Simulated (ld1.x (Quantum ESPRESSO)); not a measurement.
# An RRKJ potential for einsteinium, from input to tests, part 2 of 2

Do these settings give a usable potential? It is generated, then checked for transferability, scattering, ghosts and hardness.

ld1.x (Quantum ESPRESSO) 7.5; PBE, scalar-relativistic. The steps go on from the part before.

## (3) Transferability test

The input, Es.test.in:

```
 &input
   title='Es', zed=99., rel=1, dft='PBE', iswitch=2,
   config='[Rn] 5f11 6d0.5 7s1.5 7p0'
 /
 &test
   file_pseudo='Es.UPF', nconf=8,
   configts(1)='5f11 6s2 6p6 6d0.5 7s1.5 7p0',
   configts(2)='5f11 6s2 6p6 6d0 7s2 7p0',
   configts(3)='5f11 6s2 6p6 6d0 7s1 7p0',
   configts(4)='5f11 6s2 6p6 6d0 7s0 7p0',
   configts(5)='5f10 6s2 6p6 6d0 7s2 7p0',
   configts(6)='5f9 6s2 6p6 6d0 7s0 7p0',
   configts(7)='5f12 6s2 6p6 6d0 7s0 7p0',
   configts(8)='5f10 6s2 6p6 6d0 7s0 7p0'
 /
```

The run is started by

```console
$ ld1.x < Es.test.in > Es.test.out
```

Es.test.out, the pseudopotential blocks, each with the warnings that came before it:

```text
     Warning: n=3, l=1 expected 1 nodes, found 0
     ---------------------- Testing the pseudopotential ----------------------

     Es
     scalar relativistic calculation

     atomic number is 99.00   valence charge is 21.00
     dft =PBE   lsd =0 sic =0 latt =0  beta=0.20 tr2=1.0E-14
     mesh =1297 r(mesh) =  99.97100 xmin = -7.00 dx = 0.01250

     n l     nl             e AE (Ry)        e PS (Ry)    De AE-PS (Ry)
     4 3     5F   1(11.00)       -0.33203       -0.33203        0.00000
     1 0     6S   1( 2.00)       -4.27293       -4.27293       -0.00000
     2 1     6P   1( 6.00)       -1.80214       -1.80215        0.00001
     3 2     6D   1( 0.50)       -0.05075       -0.05075       -0.00000
     2 0     7S   1( 1.50)       -0.29893       -0.31898        0.02005  !
     3 1     7P   1( 0.00)       -0.07008       -0.07008        0.00000

     eps = 8.3E-15  iter = 24

     Etot =  -67661.925770 Ry,  -33830.962885 Ha, -920587.398138 eV
     Etotps =  -285.159958 Ry,    -142.579979 Ha,   -3879.798878 eV

     Ekin =     202.706418 Ry,     101.353209 Ha,    2757.961322 eV
     Encl =    -583.726759 Ry,    -291.863379 Ha,   -7942.007145 eV
     Ehrt =     270.040095 Ry,     135.020047 Ha,    3674.082657 eV
     Ecxc =     -27.708912 Ry,     -13.854456 Ha,    -376.998948 eV
     Epseu=    -146.470801 Ry,     -73.235400 Ha,   -1992.836764 eV

     ---------------------- End of pseudopotential test ----------------------

     ---------------------- Testing the pseudopotential ----------------------

     Es
     scalar relativistic calculation

     atomic number is 99.00   valence charge is 21.00
     dft =PBE   lsd =0 sic =0 latt =0  beta=0.20 tr2=1.0E-14
     mesh =1297 r(mesh) =  99.97100 xmin = -7.00 dx = 0.01250

     n l     nl             e AE (Ry)        e PS (Ry)    De AE-PS (Ry)
     4 3     5F   1(11.00)       -0.33286       -0.32500       -0.00786  !
     1 0     6S   1( 2.00)       -4.27498       -4.26770       -0.00728  !
     2 1     6P   1( 6.00)       -1.80269       -1.79660       -0.00609  !
     3 2     6D   1( 0.00)       -0.04597       -0.04285       -0.00312
     2 0     7S   1( 2.00)       -0.29459       -0.31159        0.01700  !
     3 1     7P   1( 0.00)       -0.06251       -0.06251        0.00000

     eps = 7.8E-15  iter = 25

     Etot =  -67662.049794 Ry,  -33831.024897 Ha, -920589.085576 eV
     Etotps =  -285.294157 Ry,    -142.647078 Ha,   -3881.624748 eV
     dEtot_ae =      -0.124024 Ry
     dEtot_ps =      -0.134199 Ry,   Delta E=       0.010175 Ry

     Ekin =     202.484359 Ry,     101.242179 Ha,    2754.940047 eV
     Encl =    -583.775457 Ry,    -291.887729 Ha,   -7942.669722 eV
     Ehrt =     270.175380 Ry,     135.087690 Ha,    3675.923308 eV
     Ecxc =     -27.706071 Ry,     -13.853036 Ha,    -376.960303 eV
     Epseu=    -146.472367 Ry,     -73.236184 Ha,   -1992.858079 eV

     ---------------------- End of pseudopotential test ----------------------

     ---------------------- Testing the pseudopotential ----------------------

     Es
     scalar relativistic calculation

     atomic number is 99.00   valence charge is 21.00
     dft =PBE   lsd =0 sic =0 latt =0  beta=0.20 tr2=1.0E-14
     mesh =1297 r(mesh) =  99.97100 xmin = -7.00 dx = 0.01250

     n l     nl             e AE (Ry)        e PS (Ry)    De AE-PS (Ry)
     4 3     5F   1(11.00)       -0.82727       -0.83520        0.00793  !
     1 0     6S   1( 2.00)       -4.77282       -4.78106        0.00824  !
     2 1     6P   1( 6.00)       -2.29937       -2.30784        0.00847  !
     3 2     6D   1( 0.00)       -0.46540       -0.47124        0.00583  !
     2 0     7S   1( 1.00)       -0.69528       -0.72703        0.03176  !
     3 1     7P   1( 0.00)       -0.37707       -0.37707        0.00000

     eps = 6.7E-15  iter = 25

     Etot =  -67661.560071 Ry,  -33830.780036 Ha, -920582.422552 eV
     Etotps =  -284.779950 Ry,    -142.389975 Ha,   -3874.628604 eV
     dEtot_ae =       0.365699 Ry
     dEtot_ps =       0.380008 Ry,   Delta E=      -0.014309 Ry

     Ekin =     202.913719 Ry,     101.456860 Ha,    2760.781796 eV
     Encl =    -573.015669 Ry,    -286.507834 Ha,   -7796.275346 eV
     Ehrt =     259.750910 Ry,     129.875455 Ha,    3534.091172 eV
     Ecxc =     -27.385715 Ry,     -13.692858 Ha,    -372.601640 eV
     Epseu=    -147.043195 Ry,     -73.521597 Ha,   -2000.624586 eV

     ---------------------- End of pseudopotential test ----------------------

     ---------------------- Testing the pseudopotential ----------------------

     Es
     scalar relativistic calculation

     atomic number is 99.00   valence charge is 21.00
     dft =PBE   lsd =0 sic =0 latt =0  beta=0.20 tr2=1.0E-14
     mesh =1297 r(mesh) =  99.97100 xmin = -7.00 dx = 0.01250

     n l     nl             e AE (Ry)        e PS (Ry)    De AE-PS (Ry)
     4 3     5F   1(11.00)       -1.39829       -1.42658        0.02829  !
     1 0     6S   1( 2.00)       -5.34865       -5.37625        0.02760  !
     2 1     6P   1( 6.00)       -2.87031       -2.89594        0.02563  !
     3 2     6D   1( 0.00)       -0.96080       -0.97897        0.01817  !
     2 0     7S   1( 0.00)       -1.14456       -1.19521        0.05066  !
     3 1     7P   1( 0.00)       -0.73333       -0.73333        0.00000

     eps = 8.5E-16  iter = 18

     Etot =  -67660.642798 Ry,  -33830.321399 Ha, -920569.942416 eV
     Etotps =  -283.821417 Ry,    -141.910708 Ha,   -3861.587098 eV
     dEtot_ae =       1.282972 Ry
     dEtot_ps =       1.338541 Ry,   Delta E=      -0.055569 Ry

     Ekin =     203.471335 Ry,     101.735668 Ha,    2768.368544 eV
     Encl =    -560.533408 Ry,    -280.266704 Ha,   -7626.445531 eV
     Ehrt =     248.193386 Ry,     124.096693 Ha,    3376.843046 eV
     Ecxc =     -27.031855 Ry,     -13.515927 Ha,    -367.787119 eV
     Epseu=    -147.920875 Ry,     -73.960438 Ha,   -2012.566038 eV

     ---------------------- End of pseudopotential test ----------------------

     ---------------------- Testing the pseudopotential ----------------------

     Es
     scalar relativistic calculation

     atomic number is 99.00   valence charge is 21.00
     dft =PBE   lsd =0 sic =0 latt =0  beta=0.20 tr2=1.0E-14
     mesh =1297 r(mesh) =  99.97100 xmin = -7.00 dx = 0.01250

     n l     nl             e AE (Ry)        e PS (Ry)    De AE-PS (Ry)
     4 3     5F   1(10.00)       -1.24897       -1.23153       -0.01744  !
     1 0     6S   1( 2.00)       -5.16155       -5.14682       -0.01473  !
     2 1     6P   1( 6.00)       -2.61248       -2.59828       -0.01420  !
     3 2     6D   1( 0.00)       -0.62194       -0.61227       -0.00967  !
     2 0     7S   1( 2.00)       -0.80279       -0.83607        0.03328  !
     3 1     7P   1( 0.00)       -0.43422       -0.43422        0.00000

     eps = 5.0E-15  iter = 19

     Etot =  -67661.270675 Ry,  -33830.635338 Ha, -920578.485122 eV
     Etotps =  -284.530829 Ry,    -142.265414 Ha,   -3871.239138 eV
     dEtot_ae =       0.655095 Ry
     dEtot_ps =       0.629129 Ry,   Delta E=       0.025965 Ry

     Ekin =     194.594495 Ry,      97.297247 Ha,    2647.592981 eV
     Encl =    -564.834024 Ry,    -282.417012 Ha,   -7684.958393 eV
     Ehrt =     252.743009 Ry,     126.371505 Ha,    3438.743822 eV
     Ecxc =     -26.702733 Ry,     -13.351366 Ha,    -363.309186 eV
     Epseu=    -140.331576 Ry,     -70.165788 Ha,   -1909.308361 eV

     ---------------------- End of pseudopotential test ----------------------

     ---------------------- Testing the pseudopotential ----------------------

     Es
     scalar relativistic calculation

     atomic number is 99.00   valence charge is 21.00
     dft =PBE   lsd =0 sic =0 latt =0  beta=0.20 tr2=1.0E-14
     mesh =1297 r(mesh) =  99.97100 xmin = -7.00 dx = 0.01250

     n l     nl             e AE (Ry)        e PS (Ry)    De AE-PS (Ry)
     4 3     5F   1( 9.00)       -3.69361       -3.73246        0.03885  !
     1 0     6S   1( 2.00)       -7.55474       -7.59471        0.03997  !
     2 1     6P   1( 6.00)       -4.88993       -4.91806        0.02813  !
     3 2     6D   1( 0.00)       -2.57713       -2.59119        0.01407  !
     2 0     7S   1( 0.00)       -2.48697       -2.60786        0.12089  !
     3 1     7P   1( 0.00)       -1.84124       -0.55237       -1.28887  !

     eps = 7.5E-15  iter = 14

     Etot =  -67655.619643 Ry,  -33827.809822 Ha, -920501.598912 eV
     Etotps =  -278.737163 Ry,    -139.368581 Ha,   -3792.412298 eV
     dEtot_ae =       6.306127 Ry
     dEtot_ps =       6.422795 Ry,   Delta E=      -0.116668 Ry

     Ekin =     184.739256 Ry,      92.369628 Ha,    2513.505628 eV
     Encl =    -512.906365 Ry,    -256.453183 Ha,   -6978.446604 eV
     Ehrt =     207.853147 Ry,     103.926573 Ha,    2827.986133 eV
     Ecxc =     -24.490503 Ry,     -12.245252 Ha,    -333.210274 eV
     Epseu=    -133.932697 Ry,     -66.966349 Ha,   -1822.247180 eV

     ---------------------- End of pseudopotential test ----------------------

     ---------------------- Testing the pseudopotential ----------------------

     Es
     scalar relativistic calculation

     atomic number is 99.00   valence charge is 21.00
     dft =PBE   lsd =0 sic =0 latt =0  beta=0.20 tr2=1.0E-14
     mesh =1297 r(mesh) =  99.97100 xmin = -7.00 dx = 0.01250

     n l     nl             e AE (Ry)        e PS (Ry)    De AE-PS (Ry)
     4 3     5F   1(12.00)       -0.46587       -0.48669        0.02082  !
     1 0     6S   1( 2.00)       -4.42686       -4.44818        0.02131  !
     2 1     6P   1( 6.00)       -2.01486       -2.03738        0.02253  !
     3 2     6D   1( 0.00)       -0.33077       -0.34473        0.01395  !
     2 0     7S   1( 0.00)       -0.59096       -0.62162        0.03065  !
     3 1     7P   1( 0.00)       -0.31198       -0.31198        0.00000

     eps = 7.2E-15  iter = 23

     Etot =  -67661.560822 Ry,  -33830.780411 Ha, -920582.432762 eV
     Etotps =  -284.761389 Ry,    -142.380695 Ha,   -3874.376073 eV
     dEtot_ae =       0.364948 Ry
     dEtot_ps =       0.398569 Ry,   Delta E=      -0.033620 Ry

     Ekin =     209.292232 Ry,     104.646116 Ha,    2847.565878 eV
     Encl =    -580.459216 Ry,    -290.229608 Ha,   -7897.549960 eV
     Ehrt =     266.291033 Ry,     133.145516 Ha,    3623.074072 eV
     Ecxc =     -27.995359 Ry,     -13.997680 Ha,    -380.896264 eV
     Epseu=    -151.890079 Ry,     -75.945039 Ha,   -2066.569799 eV

     ---------------------- End of pseudopotential test ----------------------

     ---------------------- Testing the pseudopotential ----------------------

     Es
     scalar relativistic calculation

     atomic number is 99.00   valence charge is 21.00
     dft =PBE   lsd =0 sic =0 latt =0  beta=0.20 tr2=1.0E-14
     mesh =1297 r(mesh) =  99.97100 xmin = -7.00 dx = 0.01250

     n l     nl             e AE (Ry)        e PS (Ry)    De AE-PS (Ry)
     4 3     5F   1(10.00)       -2.48922       -2.52361        0.03439  !
     1 0     6S   1( 2.00)       -6.40609       -6.43951        0.03341  !
     2 1     6P   1( 6.00)       -3.84053       -3.86756        0.02704  !
     3 2     6D   1( 0.00)       -1.72349       -1.74119        0.01770  !
     2 0     7S   1( 0.00)       -1.78315       -1.86257        0.07942  !
     3 1     7P   1( 0.00)       -1.25099       -1.25099        0.00000

     eps = 7.1E-16  iter = 18

     Etot =  -67658.706263 Ry,  -33829.353131 Ha, -920543.594507 eV
     Etotps =  -281.856915 Ry,    -140.928457 Ha,   -3834.858687 eV
     dEtot_ae =       3.219508 Ry
     dEtot_ps =       3.303043 Ry,   Delta E=      -0.083536 Ry

     Ekin =     195.129935 Ry,      97.564967 Ha,    2654.878014 eV
     Encl =    -537.672454 Ry,    -268.836227 Ha,   -7315.406415 eV
     Ehrt =     228.359103 Ry,     114.179552 Ha,    3106.983879 eV
     Ecxc =     -25.837815 Ry,     -12.918907 Ha,    -351.541375 eV
     Epseu=    -141.835684 Ry,     -70.917842 Ha,   -1929.772791 eV

     ---------------------- End of pseudopotential test ----------------------
```

Excitation and ionisation energies from 5f11 6s2 6p6 6d0.5 7s1.5 7p0, with the error of the potential. The frozen-core shift comes from a second all-electron run, not shown, with the core orbitals held at their reference shape; it is that run's ΔE less the relaxed one.

| valence configuration | charge | ΔE all-electron (eV) | error AE − PS (meV) | frozen-core shift (meV) |
| --- | --- | --- | --- | --- |
| 5f11 6s2 6p6 6d0 7s2 7p0 | 0 | -1.687 | +138 | -1.8 |
| 5f11 6s2 6p6 6d0 7s1 7p0 | +1 | 4.976 | -195 | +4.2 |
| 5f11 6s2 6p6 6d0 7s0 7p0 | +2 | 17.456 | -756 | +14 |
| 5f10 6s2 6p6 6d0 7s2 7p0 | +1 | 8.913 | +353 | -45 |
| 5f9 6s2 6p6 6d0 7s0 7p0 | +4 | 85.799 | -1587 | +25 |
| 5f12 6s2 6p6 6d0 7s0 7p0 | +1 | 4.965 | -457 | +74 |
| 5f10 6s2 6p6 6d0 7s0 7p0 | +3 | 43.804 | -1137 | -27 |

## (4) Logarithmic derivatives

Taken from the files of the generation run. The phase is arctan(r·u′/u) with u = r·R, unwrapped, with energies in Ry. A pole is an energy at which the radial function vanishes at the test radius. The pseudo phase is shifted by a multiple of π to meet the all-electron one at the reference energy. Levels narrower than the energy grid can be missing from the poles. The last column is the largest difference on the grid between −1 and +1 Ry.

| channel | radius (bohr) | reference (Ry) | poles AE | poles PS | window around the reference with phases within 0.05 rad (Ry) | largest difference near zero (rad) |
| --- | --- | --- | --- | --- | --- | --- |
| s | 2.75 | -4.27 | -4.22, 3.00 | -4.22, 2.40 | below -0.6 | 0.268 |
| p | 2.75 | -1.80 | -1.52 | -1.52, 4.79 | below 1.0 | 0.027 |
| d | 2.75 | -0.05 | 1.32 | 1.31 | below 3.5 | 0.001 |
| f | 2.75 | -0.33 | -0.25, 4.76 | -0.25 | below 1.9 | 0.003 |

Phases (rad) along the scan:

```tsv
E (Ry)	s AE	s PS	f AE	f PS
-6.00	1.401	1.401	1.431	1.431
-5.48	1.387	1.387	1.425	1.425
-4.96	1.363	1.363	1.418	1.418
-4.44	1.215	1.215	1.411	1.411
-3.92	-1.724	-1.724	1.402	1.402
-3.40	-1.770	-1.770	1.392	1.392
-2.88	-1.802	-1.803	1.379	1.379
-2.36	-1.838	-1.840	1.363	1.363
-1.84	-1.889	-1.893	1.341	1.341
-1.32	-1.970	-1.981	1.308	1.308
-0.80	-2.125	-2.158	1.234	1.234
-0.28	-2.514	-2.652	-1.492	-1.492
0.24	-3.508	-3.776	-1.843	-1.842
0.76	-4.219	-4.342	-1.957	-1.954
1.28	-4.469	-4.540	-2.142	-2.132
1.80	-4.584	-4.640	-2.619	-2.578
2.32	-4.652	-4.704	-3.703	-3.623
2.84	-4.700	-4.755	-4.297	-4.258
3.36	-4.738	-4.805	-4.508	-4.484
3.88	-4.772	-4.865	-4.612	-4.593
4.40	-4.806	-4.959	-4.677	-4.659
4.92	-4.845	-5.175	-4.726	-4.706
```

## (5) Plane-wave convergence, by spherical Bessel functions

This step uses the generator's waves and projectors in a separate script. Basis: spherical Bessel functions vanishing at 20 bohr, q² up to the cutoff; potential fixed at the reference.

All-electron valence levels (Ry): 6s -4.2729, 7s -0.2989, 6d -0.0508, 5f -0.3320, 6p -1.8021, 7p -0.0701. The lowest levels of each channel (Ry) by cutoff; the last column sums, over occupied levels, occupation times the distance from the level at 400 Ry. A positive value at high cutoff is not a bound level.

```tsv
cutoff (Ry)	s #1	s #2	d #1	f #1	p #1	p #2	Σ f·Δε (mRy)
8	-3.7765	-0.2845	-0.0427	0.0834	-1.7190	-0.0663	6118.4
15	-4.0367	-0.2952	-0.0503	0.0834	-1.7513	-0.0687	5384.5
21	-4.2238	-0.3118	-0.0505	0.0834	-1.7786	-0.0696	4821.3
35	-4.2694	-0.3184	-0.0507	0.0834	-1.8000	-0.0707	4591.5
45	-4.2709	-0.3186	-0.0507	0.0834	-1.8007	-0.0707	4584.2
60	-4.2728	-0.3189	-0.0507	0.0833	-1.8020	-0.0707	4571.2
80	-4.2729	-0.3190	-0.0507	-0.1350	-1.8021	-0.0707	2168.6
110	-4.2729	-0.3190	-0.0507	-0.3249	-1.8021	-0.0707	79.2
140	-4.2730	-0.3190	-0.0507	-0.3320	-1.8021	-0.0707	1.5
160	-4.2730	-0.3190	-0.0507	-0.3321	-1.8021	-0.0707	1.0
200	-4.2730	-0.3190	-0.0507	-0.3321	-1.8021	-0.0707	0.2
400	-4.2730	-0.3190	-0.0507	-0.3321	-1.8021	-0.0707	0.0
```

The sum stays within 10 mRy from 140 Ry and within 1 mRy from 160 Ry. The sum leaves out empty levels, which can need more. Ghost test: no level below the all-electron spectrum of its channel (s, d, f, p tested).

## (6) What came out

The summary covers parts 1 to 2.

| quantity | value |
| --- | --- |
| cutoffs for 10 and 1 mRy, occupied levels | 140 Ry and 160 Ry |
| bound ghosts | none found |
| largest miss of a reference level | 273 meV (7s) |
| largest test error (AE − PS) | -1587 meV, for 5f9 6s2 6p6 6d0 7s0 7p0 |
| largest phase difference near zero energy, channels read | 0.268 rad |

In words: Already in the reference configuration the 7s level is off by 273 meV; it has no partial wave or projector of its own. By total energies transferability is poor: the largest error is 1587 meV on 85.8 eV, for 5f9 6s2 6p6 6d0 7s0 7p0. That test lies far up in energy; among those under 40 eV, nearer to bonding, the largest error is 756 meV. Freezing the core alone would shift it much less, so the error comes from the pseudisation. It counts as very hard, with 140 Ry needed at the looser tolerance. The slowest occupied level is 5f: taken alone it needs 140 Ry to come within 1 mRy, against 50 Ry for 6s. It is free of bound ghosts as far as tested. Near zero energy the largest phase difference among the channels read is 0.27 rad, in the s channel. All of this concerns the isolated atom, not yet a solid.

Cost: the calculation behind this took 3.2 s on one thread (processor not recorded).
